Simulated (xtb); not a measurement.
**GFN1-xTB run of Si2NH6OF (SMILES N[SiH2][SiH](O)F)**

Aim: the energy change on altering one bond length of Si2NH6OF at GFN1-xTB, from 2 runs. 

Program for the calculation: xtb 6.7.1.

3 further runs of the same task are left out: 3 set aside as unsound or not needed.

### Step 1. Starting point

Si2NH6OF has 11 atoms, charge 0, and is taken as a singlet. As SMILES, `N[SiH2][SiH](O)F`. The shape was relaxed beforehand at GFN2-xTB. This is one conformer, not always the lowest.

Bond lengths: N1–Si2 1.720 Å, Si2–Si3 2.284 Å, Si3–O4 1.625 Å, Si3–F5 1.623 Å, N1–H6 1.006 Å, N1–H7 1.007 Å, Si2–H8 1.480 Å, Si2–H9 1.469 Å, Si3–H10 1.462 Å, O4–H11 0.955 Å. Some angles: N1–Si2–Si3 108.3°, Si2–Si3–O4 107.8°, Si2–Si3–F5 112.1°, O4–Si3–F5 105.5°, N1–Si2–H8 113.6°, N1–Si2–H9 104.8°, Si3–Si2–H8 109.1°, Si3–Si2–H9 115.4°, Si2–N1–H6 120.0°, Si2–N1–H7 120.6°.

### Step 2. Energy and forces at GFN1-xTB

Input file input.xyz:

```xyz
11

N     -1.517350    -0.333820    -1.088160
Si     0.168780    -0.009260    -1.184110
Si     0.978020     0.218290     0.939070
O     -0.233640    -0.113300     1.969250
F      1.419770     1.745960     1.264400
H     -1.891330    -0.822770    -0.291920
H     -2.045290    -0.551510    -1.917100
H      0.936060    -1.064270    -1.883250
H      0.272370     1.188150    -2.028240
H      2.187510    -0.487400     1.360920
H     -0.209400     0.172920     2.879940
```

On the command line:

```
$ xtb input.xyz --grad --gfn 1 --json > xtb.out 2> xtb.err
```

Standard output (excerpt; [...] marks lines left out):

```text
* xtb version 6.7.1
[...]
          :  # basis functions                  44          :
[...]
          :  # electrons                        32          :
[...]
          :  Hamiltonian                  GFN1-xTB          :
[...]
          :  net charge                          0          :
          :  unpaired electrons                  0          :
[...]
   *** convergence criteria satisfied after 10 iterations ***
[...]
         ::                     SUMMARY                     ::
         :::::::::::::::::::::::::::::::::::::::::::::::::::::
         :: total energy             -20.186434150143 Eh    ::
         :: gradient norm              0.029586506839 Eh/a0 ::
         :: HOMO-LUMO gap              4.761636338330 eV    ::
         ::.................................................::
         :: SCC energy               -20.321713894869 Eh    ::
         :: -> electrostatic           0.069488101781 Eh    ::
         :: repulsion energy           0.138936954601 Eh    ::
         :: dispersion energy         -0.003657209876 Eh    ::
         :: halogen bond corr.         0.000000000000 Eh    ::
         :: add. restraining           0.000000000000 Eh    ::
         :: total charge               0.000000000000 e     ::
         :::::::::::::::::::::::::::::::::::::::::::::::::::::
[...]
        16        2.0000           -0.3983473             -10.8396 (HOMO)
        17                         -0.2233603              -6.0779 (LUMO)
[...]
     #   Z sym  total        # sym  WBO       # sym  WBO       # sym  WBO
 ---------------------------------------------------------------------------
     1   7 N    3.218 --     2 Si   1.353     7 H    0.909     6 H    0.904
     2  14 Si   4.327 --     1 N    1.353     3 Si   0.958     9 H    0.921
                             8 H    0.918
     3  14 Si   4.557 --     4 O    1.343     5 F    1.201     2 Si   0.958
                            10 H    0.921
     4   8 O    2.234 --     3 Si   1.343    11 H    0.826
     5   9 F    1.262 --     3 Si   1.201
     6   1 H    0.953 --     1 N    0.904
     7   1 H    0.954 --     1 N    0.909
     8   1 H    0.986 --     2 Si   0.918
     9   1 H    0.987 --     2 Si   0.921
    10   1 H    0.992 --     3 Si   0.921
    11   1 H    0.868 --     4 O    0.826
[...]
          | TOTAL ENERGY              -20.186434150143 Eh   |
          | GRADIENT NORM               0.029586506839 Eh/α |
          | HOMO-LUMO GAP               4.761636338330 eV   |
           -------------------------------------------------
[...]
```

Standard error:

```text
normal termination of xtb
```

Run time: 0.038 s. Hardware: 1 thread of Intel Xeon Platinum 8375C at 2.90GHz (Ice Lake), shared host.

### Step 3. The distorted shape: a single-point energy at GFN1-xTB

Input file geo.gen:

```
11 C
 N Si O F H
   1  1     -2.12208900      0.01902200     -1.29908300
   2  2     -0.43595900      0.34358200     -1.39503300
   3  2      0.37328100      0.57113200      0.72814700
   4  3     -0.83837900      0.23954200      1.75832700
   5  4      0.81503100      2.09880200      1.05347700
   6  5     -2.49606900     -0.46992800     -0.50284300
   7  5     -2.65002900     -0.19866800     -2.12802300
   8  5      0.33132100     -0.71142800     -2.09417300
   9  5     -0.33236900      1.54099200     -2.23916300
  10  5      2.18751000     -0.48740000      1.36092000
  11  5     -0.81413900      0.52576200      2.66901700
```

On the command line:

```
$ xtb geo.gen --dipole --sp --gfn 1 -P 1 > geo.out 2> xtb.err
```

Standard output (excerpt; [...] marks lines left out):

```text
* xtb version 6.7.1
[...]
          :  # basis functions                  44          :
[...]
          :  # electrons                        32          :
[...]
          :  Hamiltonian                  GFN1-xTB          :
[...]
          :  net charge                          0          :
          :  unpaired electrons                  0          :
[...]
   *** convergence criteria satisfied after 10 iterations ***
[...]
         ::                     SUMMARY                     ::
         :::::::::::::::::::::::::::::::::::::::::::::::::::::
         :: total energy             -20.123653675975 Eh    ::
         :: gradient norm              0.081986538639 Eh/a0 ::
         :: HOMO-LUMO gap              4.030975576450 eV    ::
         ::.................................................::
         :: SCC energy               -20.249755802522 Eh    ::
         :: -> electrostatic           0.071177585814 Eh    ::
         :: repulsion energy           0.130129644211 Eh    ::
         :: dispersion energy         -0.004027517665 Eh    ::
         :: halogen bond corr.         0.000000000000 Eh    ::
         :: add. restraining           0.000000000000 Eh    ::
         :: total charge              -0.000000000000 e     ::
         :::::::::::::::::::::::::::::::::::::::::::::::::::::
[...]
        16        2.0000           -0.3848590             -10.4725 (HOMO)
        17                         -0.2367234              -6.4416 (LUMO)
[...]
          | TOTAL ENERGY              -20.123653675975 Eh   |
          | GRADIENT NORM               0.081986538639 Eh/α |
          | HOMO-LUMO GAP               4.030975576450 eV   |
           -------------------------------------------------
[...]
```

Standard error:

```text
normal termination of xtb
```

Run time: 0.038 s. Hardware: 1 thread of Intel Xeon Platinum 8375C at 2.90GHz (Ice Lake), shared host.

### Step 4. What came out

At GFN1-xTB:

| quantity | value |
| --- | --- |
| first shape: total energy | -20.18643 Eh |
| first shape: dipole moment | 3.00 D |
| first shape: HOMO energy | -10.84 eV |
| first shape: LUMO energy | -6.08 eV |
| first shape: HOMO–LUMO gap | 4.76 eV |
| first shape: dispersion energy | -9.60 kJ/mol |
| first shape: largest force on an atom | 0.793 eV/Å |
| distorted shape: total energy | -20.12365 Eh |
| distorted shape: dipole moment | 3.68 D |
| distorted shape: HOMO energy | -10.47 eV |
| distorted shape: LUMO energy | -6.44 eV |
| distorted shape: HOMO–LUMO gap | 4.03 eV |
| distorted shape: dispersion energy | -10.57 kJ/mol |
| energy change with the Si3–H10 bond stretched from 1.462 to 2.194 Å | 1.708 eV |

In words: With the Si3–H10 bond stretched from 1.462 to 2.194 Å the energy rises by 1.71 eV (165 kJ/mol). The first shape isn't relaxed at this level, so the change isn't measured from a minimum. The largest force (first shape) is 0.79 eV/Å: the shape isn't a stationary point for this species at this level. Mulliken charges (distorted shape) run from -0.51 on O4 to +0.49 on Si3.
